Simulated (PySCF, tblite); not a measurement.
# C3H9Al: changes of charge, electronic excitations

Aim: compute the changes of charge, electronic excitations of C3H9Al (`[CH3][Al]([CH3])[CH3]`).

Programs: tblite 0.8.0 and PySCF 2.14.0, with routines of our own; each step states its level. All values are computed. Atoms count from 0.

### 1 The system as given

13 atoms, charge 0, multiplicity 1; geometry from: start built from the parent or by distance geometry.

### 2 Geometry optimisation with GFN2-xTB

Job settings and geometry (Å):

```
{"job": {"kind": "relax", "xc": "GFN2-xTB", "basis": "xTB"}, "charge": 0, "multiplicity": 1}
C     -0.512100     1.913500     0.175500
Al    -0.039400     0.003400    -0.069300
C      1.926400    -0.447600     0.209500
C     -1.399900    -1.425000    -0.149400
H     -0.043800     2.439200    -0.653700
H     -0.132400     2.220100     1.162100
H     -1.626100     1.990500     0.116800
H      2.431700    -0.007700    -0.687300
H      1.974600    -1.552700     0.244400
H      2.303800    -0.007400     1.144500
H     -0.903100    -2.337000    -0.551400
H     -2.253200    -1.145700    -0.783000
H     -1.735400    -1.642500     0.927200
```

Run with:

```
OMP_NUM_THREADS=1 python redox_run.py task.json out
```

The driver reads the jobs from task.json and runs them one after another.

Standard output:

```text
step      E/eV     max force
  0    -327.01446    1.522
  1    -327.14553    0.854
  2    -327.27239    0.907
  3    -327.30074    0.387
  4    -327.32093    0.279
  5    -327.33018    0.426
  6    -327.35226    0.513
  7    -327.36283    0.317
  8    -327.36885    0.235
  9    -327.37194    0.156
 10    -327.37459    0.163
 11    -327.37614    0.101
 12    -327.37680    0.070
 13    -327.37708    0.045
 14    -327.37728    0.045
 15    -327.37755    0.075
 16    -327.37798    0.105
 17    -327.37868    0.117
 18    -327.37954    0.092
 19    -327.38018    0.061
 20    -327.38053    0.039
 21    -327.38077    0.049
 22    -327.38100    0.048
 23    -327.38117    0.042
 24    -327.38128    0.039
 25    -327.38137    0.039
 26    -327.38151    0.040
 27    -327.38175    0.062
 28    -327.38204    0.068
 29    -327.38225    0.043
 30    -327.38232    0.016
 31    -327.38234    0.012
 32    -327.38237    0.015
 33    -327.38240    0.016
 34    -327.38243    0.013
 35    -327.38245    0.015
 36    -327.38247    0.016
 37    -327.38250    0.014
 38    -327.38253    0.014
 39    -327.38254    0.009
 40    -327.32930    0.770
 41    -327.36631    0.405
 42    -327.37950    0.267
 43    -327.38145    0.191
 44    -327.38310    0.066
 45    -327.38317    0.044
 46    -327.38324    0.010
 47    -327.38324    0.008
```

The steps of the relaxation: (not every step is listed) (the energy doesn't fall at every step)

| step | energy from step 0 (eV) | largest force (eV/Å) |
| --- | --- | --- |
| 0 | 0.0000 | 1.5224 |
| 1 | -0.1311 | 0.8545 |
| 2 | -0.2579 | 0.9066 |
| 3 | -0.2863 | 0.3871 |
| 4 | -0.3065 | 0.2788 |
| 5 | -0.3157 | 0.4265 |
| 6 | -0.3378 | 0.5134 |
| 7 | -0.3484 | 0.3174 |
| 8 | -0.3544 | 0.2349 |
| 11 | -0.3617 | 0.1008 |
| 14 | -0.3628 | 0.0451 |
| 17 | -0.3642 | 0.1174 |
| 20 | -0.3661 | 0.0388 |
| 23 | -0.3667 | 0.0423 |
| 26 | -0.3671 | 0.0399 |
| 29 | -0.3678 | 0.0430 |
| 32 | -0.3679 | 0.0145 |
| 35 | -0.3680 | 0.0149 |
| 38 | -0.3681 | 0.0142 |
| 41 | -0.3519 | 0.4047 |
| 42 | -0.3650 | 0.2674 |
| 43 | -0.3670 | 0.1910 |
| 44 | -0.3686 | 0.0658 |
| 45 | -0.3687 | 0.0444 |
| 46 | -0.3688 | 0.0100 |
| 47 | -0.3688 | 0.0077 |

Close pairs (by a distance rule), those that changed most:

| bond | before (Å) | after (Å) | change (Å) |
| --- | --- | --- | --- |
| C3–H12 | 1.148 | 1.095 | -0.053 |
| Al1–C2 | 2.036 | 1.994 | -0.042 |
| C2–H7 | 1.119 | 1.096 | -0.024 |
| C0–H6 | 1.118 | 1.095 | -0.023 |
| Al1–C3 | 1.974 | 1.995 | +0.021 |
| C3–H10 | 1.114 | 1.095 | -0.018 |
| C2–H8 | 1.107 | 1.095 | -0.012 |
| C0–Al1 | 1.983 | 1.994 | +0.012 |

The final coordinates are the input of the step that follows.

### 3 Vibrational analysis with GFN2-xTB

Job settings and geometry (Å):

```
{"job": {"kind": "ir", "xc": "GFN2-xTB", "basis": "xTB"}, "charge": 0, "multiplicity": 1}
C     -0.543963     1.908979     0.163153
Al    -0.012987    -0.011795     0.082050
C      1.922695    -0.474368     0.209448
C     -1.390601    -1.440267    -0.121718
H     -0.299366     2.447546    -0.758873
H     -0.028678     2.444323     0.967953
H     -1.617849     2.046290     0.327078
H      2.523853     0.090219    -0.511671
H      2.120258    -1.535265     0.024408
H      2.344449    -0.244995     1.193698
H     -0.984320    -2.348746    -0.579019
H     -2.231716    -1.118839    -0.745320
H     -1.824092    -1.747872     0.835726
```

Standard output:

```text
mode    cm-1     km/mol
  1     -47.2      0.01
  2     -34.4      0.01
  3      26.0      0.03
  4     121.5      2.39
  5     129.1      2.59
  6     175.9      0.19
  7     471.4      0.22
  8     473.3      0.18
  9     476.7      0.12
 10     501.2      0.42
 11     555.4     64.84
 12     557.5     66.00
 13     651.1    161.71
 14     693.6    319.58
 15     695.2    314.72
 16    1302.9      2.03
 17    1303.7      2.82
 18    1312.2      0.03
 19    1451.8      0.52
 20    1455.3      0.81
 21    1459.2      2.69
 22    1462.3      0.31
 23    1463.3      0.94
 24    1465.8      0.34
 25    2918.9      2.07
 26    2920.9      3.89
 27    2924.0      2.09
 28    2925.5     58.99
 29    2927.1     65.33
 30    2929.0     58.06
 31    2935.0      6.01
 32    2939.7     73.47
 33    2940.1     75.08
ZPE 267.043  H(298)-E 293.572  G(298)-E 181.404 kJ/mol  S 376.21 J/(mol K)
```

The strongest bands and the atoms that carry them (share of the mass-weighted mode):

| cm⁻¹ | km/mol | atoms |
| --- | --- | --- |
| 555 | 64.8 | H10 23 %, H11 17 %, C3 13 %, C0 11 % |
| 558 | 66.0 | H8 26 %, H6 21 %, C2 13 %, C0 13 % |
| 651 | 161.7 | Al1 14 %, H12 13 %, H4 12 %, H9 11 % |
| 694 | 319.6 | Al1 46 %, C0 16 %, C2 16 % |
| 695 | 314.7 | Al1 47 %, C3 20 % |
| 2927 | 65.3 | H10 29 %, H4 21 %, H6 17 %, H9 11 % |
| 2940 | 73.5 | H8 24 %, H10 19 %, H4 14 %, H6 13 % |
| 2940 | 75.1 | H9 22 %, H11 19 %, H12 18 %, H7 15 % |

### 4 Geometry optimisation at PBE0-D3(BJ)/def2-SVP

Settings changed since step 3:

```diff
@@ -1,2 +1,2 @@
-{"job": {"kind": "ir", "xc": "GFN2-xTB", "basis": "xTB"}, "charge": 0, "multiplicity": 1}
+{"job": {"xc": "PBE0", "basis": "def2-SVP", "d3": "d3bj", "grid": 1, "kind": "geom"}, "charge": 0, "multiplicity": 1}
 C     -0.543963     1.908979     0.163153
```

Standard output:

```text
step   0  E = -361.75431720  max force = 0.011288
step   1  E = -361.75237790  max force = 0.008344
step   2  E = -361.75424160  max force = 0.005756
step   3  E = -361.75579877  max force = 0.001436
step   4  E = -361.75580934  max force = 0.000482
step   5  E = -361.75581124  max force = 0.000139
optimisation converged
```

Wall time 13 s (1 thread of Intel Xeon 6975P-C, shared host); peak memory 0.43 GiB.

The steps of the relaxation: (the energy doesn't fall at every step)

| step | energy from step 0 (eV) | largest force component (eV/Å) |
| --- | --- | --- |
| 0 | 0.0000 | 0.5805 |
| 1 | 0.0528 | 0.4291 |
| 2 | 0.0021 | 0.2960 |
| 3 | -0.0403 | 0.0738 |
| 4 | -0.0406 | 0.0248 |
| 5 | -0.0407 | 0.0071 |

Distances of close pairs at the start and the end, largest changes first:

| bond | before (Å) | after (Å) | change (Å) |
| --- | --- | --- | --- |
| Al1–C3 | 1.995 | 1.963 | -0.032 |
| C0–Al1 | 1.994 | 1.963 | -0.031 |
| Al1–C2 | 1.994 | 1.963 | -0.031 |
| C3–H12 | 1.095 | 1.106 | +0.011 |
| C0–H4 | 1.095 | 1.106 | +0.010 |
| C2–H9 | 1.095 | 1.105 | +0.010 |
| C2–H7 | 1.096 | 1.104 | +0.009 |
| C0–H5 | 1.095 | 1.103 | +0.008 |

The final coordinates are the input of the step that follows.

| at the end point | value |
| --- | --- |
| point group (found at 0.08 Å tolerance) | C1 |
| rotational constants (GHz, main isotopes) | 5.034, 4.875, 2.596 |
| dipole moment (D) | 0.02 |

### 5 Harmonic vibrations (C3H9Al): PBE0-D3(BJ)/def2-SVP

Job settings and geometry (Å):

```
{"job": {"xc": "PBE0", "basis": "def2-SVP", "d3": "d3bj", "grid": 2, "kind": "hessian"}, "charge": 0, "multiplicity": 1}
C     -1.381982     1.361986     0.211345
Al     0.003959    -0.022139     0.075036
C      1.884968     0.511883     0.252026
C     -0.502026    -1.895331    -0.220923
H     -1.405286     1.968293    -0.712781
H     -1.182967     2.070652     1.033159
H     -2.395757     0.954070     0.351859
H      2.146878     1.293535    -0.482794
H      2.595238    -0.319809     0.121838
H      2.074121     0.958256     1.244578
H      0.317521    -2.509933    -0.626681
H     -1.370586    -1.993145    -0.893588
H     -0.803393    -2.358918     0.736658
```

Standard output:

```text
coarse grid: 10464 points
cycle   1  E = -361.6226063003  dE = -1.501e-01  |g| = 5.497e-01  |ddm| = 3.268e+00
cycle   2  E = -361.6035235366  dE =  1.908e-02  |g| = 6.044e-01  |ddm| = 1.159e+00
cycle   3  E = -361.7051094312  dE = -1.016e-01  |g| = 8.762e-03  |ddm| = 6.074e-01
cycle   4  E = -361.7051342372  dE = -2.481e-05  |g| = 3.207e-03  |ddm| = 2.509e-02
cycle   5  E = -361.7051375222  dE = -3.285e-06  |g| = 5.430e-04  |ddm| = 6.307e-03
final grid: 93864 points
cycle   6  E = -361.7557817297  dE = -1.153e-05  |g| = 7.231e-03  |ddm| = 1.658e-02
cycle   7  E = -361.7557778109  dE =  3.919e-06  |g| = 8.218e-03  |ddm| = 1.442e-02
cycle   8  E = -361.7557958359  dE = -1.803e-05  |g| = 6.694e-05  |ddm| = 7.656e-03
cycle   9  E = -361.7557958368  dE = -8.918e-10  |g| = 4.294e-05  |ddm| = 1.438e-04
cycle  10  E = -361.7557958373  dE = -5.303e-10  |g| = 1.075e-05  |ddm| = 6.028e-05
cycle  11  E = -361.7557958373  dE = -3.433e-11  |g| = 1.877e-06  |ddm| = 1.217e-05
converged SCF energy = -361.7557958373

mode    cm-1
  1     -26.4
  2     -17.2
  3      31.3
  4     166.0
  5     172.8
  6     180.4
  7     514.5
  8     534.3
  9     550.2
 10     574.2
 11     636.8
 12     654.2
 13     712.3
 14     755.7
 15     757.9
 16    1207.2
 17    1208.1
 18    1209.2
 19    1415.5
 20    1417.4
 21    1420.3
 22    1422.2
 23    1426.6
 24    1430.7
 25    3034.2
 26    3034.7
 27    3036.4
 28    3122.5
 29    3123.1
 30    3123.5
 31    3149.9
 32    3150.7
 33    3151.5
ZPE 277.341  H(298)-E 302.774  G(298)-E 192.010 kJ/mol  S 371.50 J/(mol K)
```

Wall time 2 min (1 thread of Intel Xeon 6975P-C, shared host); peak memory 1.5 GiB.

Zero-point energy 277.34 kJ/mol (xTB gave 267.04). The log holds an imaginary mode, so this geometry is no minimum and the value is not that of one.

### 6 Single point (C₃H₉Al): wB97X-D3(BJ)/ma-def2-TZVP

Geometry: PBE0-D3(BJ)/def2-SVP.

Settings changed since step 5:

```diff
@@ -1,2 +1,2 @@
-{"job": {"xc": "PBE0", "basis": "def2-SVP", "d3": "d3bj", "grid": 2, "kind": "hessian"}, "charge": 0, "multiplicity": 1}
+{"job": {"kind": "sp", "xc": "wB97X", "basis": "ma-def2-TZVP", "d3": "d3bj", "grid": 2}, "charge": 0, "multiplicity": 1}
 C     -1.381982     1.361986     0.211345
```

Standard output:

```text
coarse grid: 10464 points
cycle   1  E = -362.3127426152  dE = -6.695e-02  |g| = 3.610e-01  |ddm| = 2.327e+00
cycle   2  E = -362.3360101591  dE = -2.327e-02  |g| = 2.340e-01  |ddm| = 4.235e-01
cycle   3  E = -362.3488919531  dE = -1.288e-02  |g| = 2.441e-02  |ddm| = 1.481e-01
cycle   4  E = -362.3492060418  dE = -3.141e-04  |g| = 3.187e-03  |ddm| = 5.102e-02
cycle   5  E = -362.3492140269  dE = -7.985e-06  |g| = 8.925e-04  |ddm| = 8.523e-03
final grid: 93864 points
cycle   6  E = -362.3385139891  dE = -3.289e-05  |g| = 3.526e-03  |ddm| = 2.247e-02
cycle   7  E = -362.3385153419  dE = -1.353e-06  |g| = 2.021e-03  |ddm| = 3.377e-03
cycle   8  E = -362.3385161141  dE = -7.722e-07  |g| = 2.392e-04  |ddm| = 1.106e-03
cycle   9  E = -362.3385161317  dE = -1.759e-08  |g| = 9.710e-05  |ddm| = 2.888e-04
cycle  10  E = -362.3385161339  dE = -2.212e-09  |g| = 1.175e-05  |ddm| = 1.040e-04
converged SCF energy = -362.3385161339
```

Wall time 6.2 s (1 thread of Intel Xeon 6975P-C, shared host); peak memory 0.67 GiB.

### 7 Single point (C₃H₉Al+ (doublet)): wB97X-D3(BJ)/ma-def2-TZVP

Geometry: PBE0-D3(BJ)/def2-SVP, that of another charge or spin state.

Settings changed since step 6:

```diff
@@ -1,2 +1,2 @@
-{"job": {"kind": "sp", "xc": "wB97X", "basis": "ma-def2-TZVP", "d3": "d3bj", "grid": 2}, "charge": 0, "multiplicity": 1}
+{"job": {"kind": "sp", "xc": "wB97X", "basis": "ma-def2-TZVP", "d3": "d3bj", "grid": 2}, "charge": 1, "multiplicity": 2}
 C     -1.381982     1.361986     0.211345
```

Standard output:

```text
final grid: 93864 points
cycle   1  E = -361.9588876150  dE = -2.918e-02  |g| = 1.778e-01  |ddm| = 3.601e-01
cycle   2  E = -361.9673415966  dE = -8.454e-03  |g| = 1.234e-01  |ddm| = 1.714e-01
cycle   3  E = -361.9748418139  dE = -7.500e-03  |g| = 1.102e-02  |ddm| = 7.277e-02
cycle   4  E = -361.9749816174  dE = -1.398e-04  |g| = 6.522e-03  |ddm| = 1.434e-02
cycle   5  E = -361.9750555335  dE = -7.392e-05  |g| = 2.178e-03  |ddm| = 1.306e-02
cycle   6  E = -361.9750685833  dE = -1.305e-05  |g| = 1.251e-03  |ddm| = 4.840e-03
cycle   7  E = -361.9750737684  dE = -5.185e-06  |g| = 6.459e-04  |ddm| = 3.514e-03
cycle   8  E = -361.9750752643  dE = -1.496e-06  |g| = 3.244e-04  |ddm| = 1.815e-03
cycle   9  E = -361.9750760222  dE = -7.579e-07  |g| = 2.467e-04  |ddm| = 1.458e-03
cycle  10  E = -361.9750763909  dE = -3.687e-07  |g| = 2.276e-04  |ddm| = 7.851e-04
cycle  11  E = -361.9750766682  dE = -2.773e-07  |g| = 2.304e-04  |ddm| = 5.887e-04
cycle  12  E = -361.9750769061  dE = -2.379e-07  |g| = 2.299e-04  |ddm| = 5.050e-04
cycle  13  E = -361.9750769541  dE = -4.793e-08  |g| = 2.271e-04  |ddm| = 1.060e-04
cycle  14  E = -361.9750767176  dE =  2.365e-07  |g| = 2.288e-04  |ddm| = 5.018e-04
cycle  15  E = -361.9750763317  dE =  3.859e-07  |g| = 2.212e-04  |ddm| = 8.251e-04
cycle  16  E = -361.9750762483  dE =  8.343e-08  |g| = 2.254e-04  |ddm| = 1.917e-04
cycle  17  E = -361.9750743572  dE =  1.891e-06  |g| = 2.141e-04  |ddm| = 4.079e-03
cycle  18  E = -361.9750695483  dE =  4.809e-06  |g| = 2.200e-04  |ddm| = 1.081e-02
cycle  19  E = -361.9750586045  dE =  1.094e-05  |g| = 5.351e-04  |ddm| = 2.777e-02
cycle  20  E = -361.9750591434  dE = -5.388e-07  |g| = 6.201e-04  |ddm| = 1.783e-03
cycle  21  E = -361.9750547643  dE =  4.379e-06  |g| = 5.902e-04  |ddm| = 1.361e-02
cycle  22  E = -361.9750511730  dE =  3.591e-06  |g| = 4.668e-04  |ddm| = 1.344e-02
cycle  23  E = -361.9750422874  dE =  8.886e-06  |g| = 1.573e-03  |ddm| = 4.807e-02
cycle  24  E = -361.9750424376  dE = -1.501e-07  |g| = 1.760e-03  |ddm| = 8.415e-03
cycle  25  E = -361.9750423182  dE =  1.194e-07  |g| = 1.518e-03  |ddm| = 1.027e-02
cycle  26  E = -361.9750431205  dE = -8.023e-07  |g| = 9.653e-04  |ddm| = 1.566e-02
cycle  27  E = -361.9750436750  dE = -5.546e-07  |g| = 2.593e-04  |ddm| = 4.159e-03
cycle  28  E = -361.9750437139  dE = -3.882e-08  |g| = 3.017e-04  |ddm| = 3.947e-03
cycle  29  E = -361.9750437137  dE =  1.149e-10  |g| = 1.316e-04  |ddm| = 3.854e-03
cycle  30  E = -361.9750437197  dE = -5.949e-09  |g| = 6.379e-05  |ddm| = 1.009e-03
converged SCF energy = -361.9750437197
```

Wall time 31 s (1 thread of Intel Xeon 6975P-C, shared host); peak memory 0.8 GiB.

### 8 Geometry optimisation with GFN2-xTB

This step treats C3H9Al+ (doublet).

Job settings and geometry (Å):

```
{"job": {"kind": "relax", "xc": "GFN2-xTB", "basis": "xTB"}, "charge": 1, "multiplicity": 2}
C     -1.365700     1.355900     0.206100
Al    -0.006800    -0.013500     0.052000
C      1.902400     0.504300     0.255200
C     -0.504500    -1.880700    -0.241500
H     -1.408500     1.964500    -0.701400
H     -1.194000     2.068900     1.024400
H     -2.395300     0.959900     0.340900
H      2.158300     1.302600    -0.477800
H      2.604200    -0.326600     0.120600
H      2.064800     0.955600     1.249900
H      0.310600    -2.513900    -0.633600
H     -1.379000    -1.999900    -0.893700
H     -0.814600    -2.356600     0.753300
```

Standard output:

```text
step      E/eV     max force
  0    -314.60819    2.009
  1    -314.71410    0.842
  2    -314.74271    0.339
  3    -314.75013    0.260
  4    -314.75511    0.084
  5    -314.75566    0.061
  6    -314.75615    0.060
  7    -314.75670    0.066
  8    -314.75739    0.067
  9    -314.75793    0.078
 10    -314.75834    0.073
 11    -314.75873    0.049
 12    -314.75913    0.052
 13    -314.75938    0.033
 14    -314.75949    0.031
 15    -314.75955    0.020
 16    -314.75958    0.015
 17    -314.75960    0.010
 18    -314.75961    0.014
 19    -314.75964    0.017
 20    -314.75968    0.025
 21    -314.75973    0.026
 22    -314.75977    0.014
 23    -314.75979    0.012
 24    -314.75981    0.015
 25    -314.75984    0.025
 26    -314.75988    0.027
 27    -314.75991    0.021
 28    -314.75995    0.016
 29    -314.76000    0.023
 30    -314.76008    0.034
 31    -314.76023    0.048
 32    -314.76039    0.046
 33    -314.76049    0.026
 34    -314.76054    0.021
 35    -314.76058    0.017
 36    -314.76064    0.029
 37    -314.76073    0.037
 38    -314.76084    0.031
 39    -314.76097    0.030
 40    -314.76114    0.034
 41    -314.76142    0.048
 42    -314.76197    0.087
 43    -314.76281    0.119
 44    -314.76367    0.121
 45    -314.76429    0.070
 46    -314.76466    0.075
 47    -314.76508    0.052
 48    -314.76534    0.040
 49    -314.76564    0.037
 50    -314.76606    0.050
 51    -314.76665    0.057
 52    -314.76731    0.055
 53    -314.76779    0.054
 54    -314.76802    0.050
 55    -314.76816    0.040
 56    -314.76826    0.022
 57    -314.76832    0.009
```

Step by step: (not every step is listed)

| step | energy from step 0 (eV) | largest force (eV/Å) |
| --- | --- | --- |
| 0 | 0.0000 | 2.0093 |
| 1 | -0.1059 | 0.8415 |
| 2 | -0.1345 | 0.3387 |
| 3 | -0.1419 | 0.2599 |
| 4 | -0.1469 | 0.0836 |
| 5 | -0.1475 | 0.0614 |
| 6 | -0.1480 | 0.0597 |
| 7 | -0.1485 | 0.0664 |
| 8 | -0.1492 | 0.0667 |
| 12 | -0.1509 | 0.0517 |
| 16 | -0.1514 | 0.0146 |
| 20 | -0.1515 | 0.0253 |
| 24 | -0.1516 | 0.0149 |
| 28 | -0.1518 | 0.0155 |
| 32 | -0.1522 | 0.0464 |
| 36 | -0.1525 | 0.0294 |
| 40 | -0.1530 | 0.0341 |
| 44 | -0.1555 | 0.1209 |
| 48 | -0.1572 | 0.0404 |
| 52 | -0.1591 | 0.0555 |
| 53 | -0.1596 | 0.0542 |
| 54 | -0.1598 | 0.0505 |
| 55 | -0.1600 | 0.0395 |
| 56 | -0.1601 | 0.0222 |
| 57 | -0.1601 | 0.0091 |

Distances of close pairs at the start and the end, largest changes first:

| bond | before (Å) | after (Å) | change (Å) |
| --- | --- | --- | --- |
| C0–Al1 | 1.935 | 2.049 | +0.114 |
| C3–H12 | 1.146 | 1.097 | -0.048 |
| Al1–C3 | 1.955 | 1.984 | +0.029 |
| Al1–C2 | 1.989 | 2.013 | +0.025 |
| C0–H6 | 1.111 | 1.090 | -0.021 |
| C2–H7 | 1.114 | 1.096 | -0.017 |
| C2–H9 | 1.104 | 1.095 | -0.009 |
| C0–H5 | 1.099 | 1.091 | -0.008 |

The next job starts from the end point, and lists it.

### 9 Harmonic vibrations with GFN2-xTB

Job settings and geometry (Å):

```
{"job": {"kind": "ir", "xc": "GFN2-xTB", "basis": "xTB"}, "charge": 1, "multiplicity": 2}
C     -1.238835     1.350887     0.188109
Al     0.087477    -0.206182     0.062728
C      1.878815     0.680008     0.305164
C     -0.627797    -2.030413    -0.245271
H     -1.292275     1.822366    -0.793432
H     -0.880764     2.061468     0.934195
H     -2.207624     0.937452     0.468220
H      1.967335     1.498687    -0.418249
H      2.686849    -0.040624     0.151406
H      1.941278     1.090576     1.318672
H      0.111415    -2.693637    -0.709923
H     -1.503548    -1.961571    -0.905320
H     -0.950414    -2.488645     0.697976
```

Standard output:

```text
mode    cm-1     km/mol
  1     -35.3      2.92
  2      16.7      0.81
  3      67.3      1.10
  4      71.3      0.26
  5      79.3      3.25
  6     205.2      0.64
  7     468.4      0.93
  8     486.9      1.01
  9     509.9      0.50
 10     514.3      5.04
 11     521.6      0.68
 12     532.1      5.83
 13     564.2     27.26
 14     620.2    126.40
 15     643.6      4.10
 16    1099.1    149.80
 17    1150.3    181.44
 18    1224.2     16.55
 19    1338.5     22.00
 20    1342.4      6.47
 21    1346.8     14.78
 22    1350.0     14.63
 23    1354.8     10.81
 24    1361.2     11.71
 25    2895.3     15.08
 26    2913.5      8.52
 27    2919.4     74.33
 28    2922.9      6.19
 29    2929.9     11.98
 30    2948.1      5.96
 31    2958.7     73.41
 32    2979.0      6.17
 33    2983.9      4.88
ZPE 259.316  H(298)-E 286.552  G(298)-E 171.197 kJ/mol  S 386.90 J/(mol K)
```

Which atoms move in the most intense modes:

| cm⁻¹ | km/mol | atoms |
| --- | --- | --- |
| 564 | 27.3 | H10 17 %, H8 16 %, H5 12 %, H11 12 % |
| 620 | 126.4 | H12 18 %, H4 12 %, Al1 11 %, H9 11 % |
| 1099 | 149.8 | H6 23 %, H5 20 %, H4 20 %, C0 10 % |
| 1150 | 181.4 | H7 16 %, H9 15 %, H8 13 %, H11 12 % |
| 1224 | 16.6 | H10 17 %, H11 17 %, H12 16 %, C3 10 % |
| 1338 | 22.0 | H6 34 %, H5 32 %, H7 12 % |
| 2919 | 74.3 | H7 45 %, H12 29 % |
| 2959 | 73.4 | H5 47 %, H6 21 %, H4 18 % |

[end of part 1 of 3]
